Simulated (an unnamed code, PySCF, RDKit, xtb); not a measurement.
**Solving GeHBrO, step by step**

Given the formula GeHBrO and nothing else, which arrangement of the atoms is the most stable in the gas at 200 K, and what are its properties?

Plan: many cheap relaxations first (GFN2-xTB), then density-functional screening, relaxation at r2SCAN-D4/def2-SVP, vibrations and a final energy. The numbers are computed, not measured.

7 further runs of the same task are left out: 7 set aside as unsound or not needed.

## (1) Candidates

All bonding patterns within simple valence rules are listed by program: one Lewis structure each, at most two rings and one unusual centre or charged pair. O–O, O–halogen and N–halogen bonds and N–N–N chains are not drawn. That gives 3 candidates.

| label | SMILES | spin |
| --- | --- | --- |
| c573 | [OH][Ge][Br] | singlet |
| c918 | [OH][Ge][Br] | triplet |
| c973 | [O]=[GeH][Br] | singlet |

Candidates are built by distance geometry, with a force field where one applies, in up to four conformers (letters a to d). 13 starts with atoms placed at random are added, to find patterns that the rules miss.

## (2) Search with GFN2-xTB

All 16 starts are relaxed the same way. One of them, c440 (atoms placed at random), in full:

start.xyz

```xyz
4
c440
Br    -0.201820     0.660250     0.854790
Ge     0.330830     0.837170    -1.679600
O      0.098050    -1.474350    -1.168940
H      0.463670    -0.633060    -1.090870
```

Run with:

```sh
$ xtb start.xyz --gfn 2 --opt
```

Output (excerpt; [...] marks lines left out):

```text
* xtb version 6.7.1
[...]
          :  # basis functions                  25          :
[...]
          :  # electrons                        18          :
[...]
          :  Hamiltonian                  GFN2-xTB          :
[...]
          :  net charge                          0          :
          :  unpaired electrons                  0          :
[...]
   *** convergence criteria satisfied after 22 iterations ***
[...]
   *** GEOMETRY OPTIMIZATION CONVERGED AFTER 21 ITERATIONS ***
[...]
   *** convergence criteria satisfied after 3 iterations ***
[...]
         ::                     SUMMARY                     ::
         :::::::::::::::::::::::::::::::::::::::::::::::::::::
         :: total energy             -10.713749459597 Eh    ::
         :: gradient norm              0.000176347973 Eh/a0 ::
         :: HOMO-LUMO gap              3.959928602958 eV    ::
         ::.................................................::
         :: SCC energy               -10.737413927605 Eh    ::
         :: -> isotropic ES            0.009180462257 Eh    ::
         :: -> anisotropic ES         -0.000595000271 Eh    ::
         :: -> anisotropic XC         -0.015046785143 Eh    ::
         :: -> dispersion             -0.002181698553 Eh    ::
         :: repulsion energy           0.023664468008 Eh    ::
         :: add. restraining           0.000000000000 Eh    ::
         :: total charge              -0.000000000000 e     ::
         :::::::::::::::::::::::::::::::::::::::::::::::::::::
[...]
         9        2.0000           -0.4101862             -11.1617 (HOMO)
        10                         -0.2646615              -7.2018 (LUMO)
[...]
     #   Z          covCN         q      C6AA      α(0)
     1  35          0.833    -0.256   191.955    22.338
     2  32          1.614     0.430   246.303    32.846
     3   8          1.587    -0.495    22.827     6.447
     4   1          0.806     0.321     0.660     1.276
[...]
     #   Z sym  total        # sym  WBO       # sym  WBO       # sym  WBO
 ---------------------------------------------------------------------------
     1  35      1.245 --     2      1.211
     2  32      2.590 --     3      1.338     1      1.211
     3   8      2.221 --     2      1.338     4      0.853
     4   1      0.897 --     3      0.853
 ---------------------------------------------------------------------------
[...]
molecular dipole:
                 x           y           z       tot (Debye)
 q only:        0.104      -0.007      -0.738
   full:        0.321      -0.191      -2.128       5.490
molecular quadrupole (traceless):
[...]
          | TOTAL ENERGY              -10.713749459597 Eh   |
          | GRADIENT NORM               0.000176347973 Eh/α |
          | HOMO-LUMO GAP               3.959928602958 eV   |
           -------------------------------------------------
[...]
```

## (3) The minima found

16 of the 16 relaxations converged; 8 ended on a minimum already found. 8 distinct structures remain:

```
label   start      SMILES after     spin  energy (kcal/mol)        note
 c771  random      [OH][Ge][Br]  singlet                0.0            
c573a   drawn      [OH][Ge][Br]  singlet                2.2            
 c251  random   [BrH].[O][Ge] ‡  singlet               38.5  fell apart
 c566  random   [BrH].[O][Ge] ‡  singlet               40.3  fell apart
c973a   drawn     [O]=[GeH][Br]  singlet               49.3            
 c719  random    [GeH][O][Br] ‡  singlet               83.6            
 c677  random  [O]1[GeH][Br]1 ‡  singlet               87.5            
c918a   drawn      [OH][Ge][Br]  triplet              100.7
```

‡ marks the bonded skeleton alone, with all bonds drawn single: no Lewis structure was assigned that passes a check against the bond lengths.

GFN2-xTB has no spin polarisation, so it can't rank spin states and is rough for open shells.

## (4) Screening with a density functional

A choice of the minima (the low ones first, few conformers of a pattern, up to a cap) and the lowest that fell apart get a single point at r2SCAN-D4/def2-SVP on the tight-binding geometry, and one at HF/STO-3G for comparison. The lowest singlets are also tried as triplets at the same geometry (label ending in t). The first, c771:

input.yaml

```yaml
crystal:
  periodic: [false, false, false]
  atoms:
    - symbol: Br
      position_ang: [0.653415, 1.012973, -1.654501]
    - symbol: Ge
      position_ang: [0.880137, -0.492626, 0.178944]
    - symbol: O
      position_ang: [-0.792071, -0.857751, 0.505994]
    - symbol: H
      position_ang: [-1.644520, -0.611126, 0.150593]
basis:
  gaussian: {orbitals: def2-SVP}
scf: {lower_state_search: off}
hamiltonian: {xc: r2scan, dispersion: d4}
```

Run with:

```sh
$ dft run input.yaml --threads 1 --pin off --max-ram 2610MiB --events-out events.jsonl --progress --plain --runs-dir runs
```

Output (excerpt; [...] marks lines left out):

```text
Warning: RAYON_NUM_THREADS=1 ignored (pool sized by the plan → 1); use --threads N
Functional definition: r2SCAN
  name "r2SCAN"
[...]
897 factors; their error is unknown
[...]
mean field -128611.06437342 eV, -4726.3694400126 hartree, gradient 3.9e-6 eV, S^2 0.000000; 0 other end points of the search recorded, 0 dependent functions left out
reference -128611.06438108 eV, -4726.3694402944 hartree; 38, 38 occupied and 45, 45 virtual orbitals, 897 factors
Total energy: -128611.08297707 eV, -4726.3701236844 hartree
Checks for a lower state left out: stability, starts, cluster_reference, orbital_swaps, neighbouring_geometries, increment
```

Wall time 2.2 s (1 thread of Arm Neoverse V1, shared host).

Relative energies in kcal/mol, each column from its lowest structure that stays in one piece:

```
 label           SMILES     spin  GFN2-xTB  HF/STO-3G  r2SCAN-D4/def2-SVP
  c771     [OH][Ge][Br]  singlet       0.0        0.0                 0.0
 c573a     [OH][Ge][Br]  singlet       2.2        0.8                 2.3
  c251  [BrH].[O][Ge] ‡  singlet      38.5       46.1                39.9
 c973a    [O]=[GeH][Br]  singlet      49.3       30.5                40.4
 c771t     [OH][Ge][Br]  triplet         –          –                73.9
  c719   [GeH][O][Br] ‡  singlet      83.6       66.1                85.3
c973at    [O]=[GeH][Br]  triplet         –          –               128.9
```

‡ marks the bonded skeleton alone, with all bonds drawn single: no Lewis structure was assigned that passes a check against the bond lengths.

## (5) Relaxing the best candidates

3 candidates are relaxed at r2SCAN-D4/def2-SVP (chosen among the lowest in one piece). The first, c771:

input.yaml

```yaml
crystal:
  periodic: [false, false, false]
  atoms:
    - {symbol: Br, position_ang: [0.653415, 1.012973, -1.654501]}
    - {symbol: Ge, position_ang: [0.880137, -0.492626, 0.178944]}
    - {symbol: O, position_ang: [-0.792071, -0.857751, 0.505994]}
    - {symbol: H, position_ang: [-1.644520, -0.611126, 0.150593]}
basis:
  gaussian: {orbitals: def2-SVP}
hamiltonian: {xc: r2scan, dispersion: d4}
scf: {lower_state_search: "off"}
relax: {f_tol: 0.003}
```

Run with:

```sh
$ dft run input.yaml --threads 1 --pin off --max-ram 2610MiB --events-out events.jsonl --progress --plain --runs-dir runs
```

Output (excerpt; [...] marks lines left out):

```text
Warning: RAYON_NUM_THREADS=1 ignored (pool sized by the plan → 1); use --threads N
[...]
[... 2 set-up lines as earlier in the session ...]
[...]
897 factors; their error is unknown
[...]
mean field -128611.06437341 eV, -4726.3694400124 hartree, gradient 1.3e-6 eV, S^2 0.000000; 0 other end points of the search recorded, 0 dependent functions left out
[...]
reference -128611.06438108 eV, -4726.3694402942 hartree; 38, 38 occupied and 45, 45 virtual orbitals, 897 factors
relax step   1: F+E_penalty+E_count = -128611.08296940 eV  Δ(F+E_penalty+E_count) = +0.000e0 eV  max|allowed force component| = 7.556e-1 eV/Å  Δτ_max = 0.0000 Å  (16 SCF iters, accepted)
[...]
relax step   3: F+E_penalty+E_count = -128611.12718601 eV  Δ(F+E_penalty+E_count) = -2.027e-2 eV  max|allowed force component| = 5.974e-1 eV/Å  Δτ_max = 0.0421 Å  (18 SCF iters, accepted)
[...]
relax step  10: F+E_penalty+E_count = -128611.18371713 eV  Δ(F+E_penalty+E_count) = -3.972e-6 eV  max|allowed force component| = 4.604e-3 eV/Å  Δτ_max = 0.0011 Å  (13 SCF iters, accepted)
[...]
relax step  11: F+E_penalty+E_count = -128611.18371924 eV  Δ(F+E_penalty+E_count) = -2.107e-6 eV  max|allowed force component| = 5.426e-4 eV/Å  Δτ_max = 0.0007 Å  (11 SCF iters, accepted)
Total energy: -128611.18372668 eV, -4726.3738261642 hartree
Atom 0 at     0.523883     0.968354    -1.609042 Å, force    -0.000106    -0.000093     0.000100 eV/Å
Atom 1 at     0.873582    -0.524396     0.216303 Å, force     0.000543     0.000019     0.000022 eV/Å
Atom 2 at    -0.823094    -0.913956     0.571781 Å, force    -0.000510     0.000282    -0.000391 eV/Å
Atom 3 at    -1.477409    -0.478532     0.001988 Å, force     0.000073    -0.000209     0.000269 eV/Å
Dipole moment:    -0.036710    -0.103422     0.122341 e Å
Checks for a lower state left out: stability, starts, cluster_reference, orbital_swaps, neighbouring_geometries, increment
```

Run time: 31 s. Hardware: 1 thread of Arm Neoverse V1, shared host.

Energy change by step (eV): 0.0000, -0.0239, -0.0442, -0.0582, -0.0844, -0.0945, -0.1003, -0.1007, -0.1007, -0.1007, -0.1007.

After the run. Bond lengths: Br1–Ge2 2.384 Å, Ge2–O3 1.777 Å, O3–H4 0.971 Å. Angles: Br1–Ge2–O3 98.7°, Ge2–O3–H4 115.3°.

## (6) The relaxed candidates

```csv
label,spin,r2SCAN-D4/def2-SVP (kcal/mol),"r2SCAN-D4/def2-SVP, relaxed (kcal/mol)",time
c771,singlet,0.0,0.0,31 s
c573a,singlet,2.3,2.8,23 s
c973a,singlet,40.4,40.5,14 s
```

c771: Bond lengths: Br1–Ge2 2.384 Å, Ge2–O3 1.777 Å, O3–H4 0.971 Å. Angles: Br1–Ge2–O3 98.7°, Ge2–O3–H4 115.3°.

c573a: Bond lengths: Br1–Ge2 2.350 Å, Ge2–O3 1.789 Å, O3–H4 0.970 Å. Angles: Br1–Ge2–O3 96.6°, Ge2–O3–H4 111.6°.

c973a: Bond lengths: Br1–Ge2 2.291 Å, Ge2–O3 1.632 Å, Ge2–H4 1.533 Å. Angles: Br1–Ge2–O3 123.6°, Br1–Ge2–H4 107.8°, O3–Ge2–H4 128.5°.

## (7) Are they minima? Harmonic frequencies

The lowest few in one piece go on as finalists. Harmonic vibrations at r2SCAN-D4/def2-SVP test each finalist and give the zero-point energy and the thermal terms. The first, c771:

input.yaml

```yaml
crystal:
  periodic: [false, false, false]
  atoms:
    - {symbol: Br, position_ang: [0.523883, 0.968354, -1.609042]}
    - {symbol: Ge, position_ang: [0.873582, -0.524396, 0.216303]}
    - {symbol: O, position_ang: [-0.823094, -0.913956, 0.571781]}
    - {symbol: H, position_ang: [-1.477409, -0.478532, 0.001988]}
basis:
  gaussian:
    orbitals: def2-SVP
scf:
  lower_state_search: "off"
hamiltonian:
  xc: {name: r2SCAN}
  dispersion: d4
phonons: {}
```

Run with:

```sh
$ dft run input.yaml --threads 1 --pin off --max-ram 2610MiB --events-out events.jsonl --progress --plain --runs-dir runs
```

Output (excerpt; [...] marks lines left out):

```text
Warning: RAYON_NUM_THREADS=1 ignored (pool sized by the plan → 1); use --threads N
[... 2 set-up lines as earlier in the session ...]
[...]
897 factors; their error is unknown
[...]
mean field -128611.16505527 eV, -4726.3731400024 hartree, gradient 1.2e-6 eV, S^2 0.000000; 0 other end points of the search recorded, 0 dependent functions left out
[...]
reference -128611.16506271 eV, -4726.3731402757 hartree; 38, 38 occupied and 45, 45 virtual orbitals, 897 factors
[...]
897 factors; their error is unknown
mean field -128611.16505248 eV, -4726.3731398999 hartree, gradient 1.6e-6 eV, S^2 0.000000; 0 other end points of the search recorded, 0 dependent functions left out
[...]
reference -128611.16505992 eV, -4726.3731401732 hartree; 38, 38 occupied and 45, 45 virtual orbitals, 897 factors
[...]
897 factors; their error is unknown
[...]
897 factors; their error is unknown
[...]
mean field -128611.16499899 eV, -4726.3731379342 hartree, gradient 1.4e-6 eV, S^2 0.000000; 0 other end points of the search recorded, 0 dependent functions left out
[...]
reference -128611.16500643 eV, -4726.3731382075 hartree; 38, 38 occupied and 45, 45 virtual orbitals, 897 factors
Total energy: -128611.18371099 eV, -4726.3738255877 hartree
Atom 0 at     0.523883     0.968354    -1.609042 Å, force    -0.000097    -0.000090     0.000097 eV/Å
Atom 1 at     0.873582    -0.524396     0.216303 Å, force     0.000533     0.000033     0.000004 eV/Å
Atom 2 at    -0.823094    -0.913956     0.571781 Å, force    -0.000526     0.000255    -0.000359 eV/Å
Atom 3 at    -1.477409    -0.478532     0.001988 Å, force     0.000090    -0.000198     0.000257 eV/Å
Dipole moment:    -0.036709    -0.103424     0.122343 e Å
Vibrations: 184.72 272.49 514.95 697.16 788.98 3788.02 cm⁻¹, zero-point energy 0.387223 eV
Checks for a lower state left out: stability, starts, cluster_reference, orbital_swaps, neighbouring_geometries, increment
```

Wall time 56 s (1 thread of Arm Neoverse V1, shared host).

## (8) Thermal terms of the finalists

At 200 K and 1 atm, ideal gas, rigid rotor and harmonic oscillator:

```csv
label,SMILES,spin,point group,lowest mode (cm⁻¹),zero-point (kcal/mol),G − E (kcal/mol)
c771,[OH][Ge][Br],singlet,Cs,185,8.9,-2.6
c573a,[OH][Ge][Br],singlet,Cs,189,8.9,-2.6
c973a,[O]=[GeH][Br],singlet,Cs,191,6.8,-4.6
```

## (9) The final energy

Each finalist gets a single point at CCSD(T)/def2-TZVPP.

c771, CCSD(T)/def2-TZVPP:

Changes to input.yaml since step 7:

```diff
@@ -8,9 +8,4 @@
 basis:
-  gaussian:
-    orbitals: def2-SVP
-scf:
-  lower_state_search: "off"
-hamiltonian:
-  xc: {name: r2SCAN}
-  dispersion: d4
-phonons: {}
+  gaussian: {orbitals: def2-TZVPP}
+magnetization: {spin_polarized: false, initial_magnetization: 0}
+correlation: {method: ccsd_t, frozen_orbitals: {O: 1, Br: 9, H: 0, Ge: 9}}
```

Run with:

```sh
$ dft run input.yaml --threads 1 --pin off --max-ram 2610MiB --events-out events.jsonl --progress --plain --runs-dir runs
```

Output (excerpt; [...] marks lines left out):

```text
Warning: RAYON_NUM_THREADS=1 ignored (pool sized by the plan → 1); use --threads N
Functional definition: HF
  name "HF"
[...]
935 factors; integrals over basis functions are off by at most 7.4e-4 eV
[...]
mean field -128528.63963658 eV, -4723.3403868034 hartree, gradient 1.5e-6 eV, S^2 0.000000; 0 other end points of the search recorded, 0 dependent functions left out
19 core orbitals not correlated: weight in the atoms' cores, before any rotation towards them, 1.000 or more for the frozen orbitals, at most 0.000 for the correlated occupied ones
reference -128528.63963658 eV, -4723.3403868034 hartree; 19, 19 occupied and 103, 103 virtual orbitals, 935 factors
second order -20.23398779 eV of doubles, -0.00000000 eV of singles
cycle   1  -19.72565502 eV  change    5.1e-1 eV  update   1.1e-1
[...]
cycle  10  -20.34469731 eV  change    1.6e-5 eV  update   1.7e-5
perturbative correction -0.79038812 eV, -0.0290462275 hartree
Total energy: -128549.77472201 eV, -4724.1170868670 hartree
```

Wall time 63 s (1 thread of Arm Neoverse V1, shared host); peak memory 0.85 GiB.

## (10) c573a at CCSD(T)/def2-TZVPP

input.yaml

```yaml
crystal:
  periodic: [false, false, false]
  atoms:
    - symbol: Br
      position_ang: [-3.040503, 2.259000, 2.841181]
    - symbol: Ge
      position_ang: [-2.457253, 0.335074, 1.623557]
    - symbol: O
      position_ang: [-1.525861, 1.172738, 0.346621]
    - symbol: H
      position_ang: [-1.168033, 0.547187, -0.302390]
basis:
  gaussian:
    orbitals: def2-TZVPP
correlation:
  method: ccsd_t
  frozen_orbitals: {O: 1, Br: 9, H: 0, Ge: 9}
```

Run with:

```sh
$ dft run input.yaml --threads 1 --pin off --max-ram 2610MiB --events-out events.jsonl --progress --plain --runs-dir runs
```

Output (excerpt; [...] marks lines left out):

```text
Warning: RAYON_NUM_THREADS=1 ignored (pool sized by the plan → 1); use --threads N
[... 2 set-up lines as earlier in the session ...]
[...]
934 factors; integrals over basis functions are off by at most 5.0e-4 eV
[...]
mean field -128528.50362462 eV, -4723.3353884560 hartree, gradient 1.6e-6 eV, S^2 0.000000; 0 other end points of the search recorded, 0 dependent functions left out
19 core orbitals not correlated: weight in the atoms' cores, before any rotation towards them, 1.000 or more for the frozen orbitals, at most 0.000 for the correlated occupied ones
reference -128528.50362462 eV, -4723.3353884560 hartree; 19, 19 occupied and 103, 103 virtual orbitals, 934 factors
second order -20.25992125 eV of doubles, -0.00000000 eV of singles
cycle   1  -19.74370214 eV  change    5.2e-1 eV  update   1.1e-1
[...]
cycle  10  -20.36888712 eV  change    1.5e-5 eV  update   1.6e-5
perturbative correction -0.79363855 eV, -0.0291656786 hartree
Total energy: -128549.66615029 eV, -4724.1130969299 hartree
```

Run time: 63 s. Hardware: 1 thread of Arm Neoverse V1, shared host; peak memory 0.84 GiB.

## (11) The ranking

Energies in kcal/mol from c771; G adds the thermal terms to the CCSD(T)/def2-TZVPP energy. The columns left of the relaxed level are at the tight-binding geometries.

```csv
label,SMILES,spin,GFN2-xTB,HF/STO-3G,r2SCAN-D4/def2-SVP,"r2SCAN-D4/def2-SVP, relaxed",HF/def2-TZVPP,MP2/def2-TZVPP,CCSD(T)/def2-TZVPP,G,share at equilibrium,T1
c771,[OH][Ge][Br],singlet,0.0,0.0,0.0,0.0,0.0,0.0,0.0,0.0,99.8 %,0.013
c573a,[OH][Ge][Br],singlet,2.2,0.8,2.3,2.8,3.1,2.5,2.5,2.5,0.2 %,0.013
c973a,[O]=[GeH][Br],singlet,49.3,30.5,40.4,40.5,50.9,36.4,39.5,37.5,< 0.1 %,0.018
```

Lowest found: c771, `[OH][Ge][Br]`, a singlet of point group Cs. Bond lengths: Br1–Ge2 2.384 Å, Ge2–O3 1.777 Å, O3–H4 0.971 Å. Angles: Br1–Ge2–O3 98.7°, Ge2–O3–H4 115.3°.

```xyz
4

Br    0.5239    0.9684   -1.6090
Ge    0.8736   -0.5244    0.2163
O    -0.8231   -0.9140    0.5718
H    -1.4774   -0.4785    0.0020
```

## (12) Density, orbitals and dipole (PBE0/def2-TZVPD)

input.yaml

```yaml
crystal:
  periodic: [false, false, false]
  atoms:
    - {symbol: Br, position_ang: [0.523883, 0.968354, -1.609042]}
    - {symbol: Ge, position_ang: [0.873582, -0.524396, 0.216303]}
    - {symbol: O, position_ang: [-0.823094, -0.913956, 0.571781]}
    - {symbol: H, position_ang: [-1.477409, -0.478532, 0.001988]}
basis:
  gaussian:
    orbitals: def2-TZVPD
hamiltonian:
  xc: pbe0
output:
  forces: true
  orbitals: {seedname: orbitals}
```

Run with:

```sh
$ dft run input.yaml --threads 1 --pin off --max-ram 2610MiB --events-out events.jsonl --progress --plain --runs-dir runs
```

Output (excerpt; [...] marks lines left out):

```text
Warning: RAYON_NUM_THREADS=1 ignored (pool sized by the plan → 1); use --threads N
Functional definition: PBE0
  name "PBE0"
[...]
1133 factors; their error is unknown
[...]
mean field -128613.45378897 eV, -4726.4572494147 hartree, gradient 6.8e-5 eV, S^2 0.000000; 0 other end points of the search recorded, 0 dependent functions left out
[...]
reference -128613.45382846 eV, -4726.4572508656 hartree; 38, 38 occupied and 122, 122 virtual orbitals, 1133 factors
Total energy: -128613.45382846 eV, -4726.4572508656 hartree
Atom 0 at     0.523883     0.968354    -1.609042 Å, force     0.027762    -0.058566     0.072561 eV/Å
Atom 1 at     0.873582    -0.524396     0.216303 Å, force    -0.136365     0.047545    -0.066597 eV/Å
Atom 2 at    -0.823094    -0.913956     0.571781 Å, force    -0.133037     0.167779    -0.211517 eV/Å
Atom 3 at    -1.477409    -0.478532     0.001988 Å, force     0.241641    -0.156758     0.205554 eV/Å
Dipole moment:     0.048704    -0.115590     0.142802 e Å
```

It took 8.1 s on 1 thread of Arm Neoverse V1, shared host.

(Continued in part 2 of 2.)
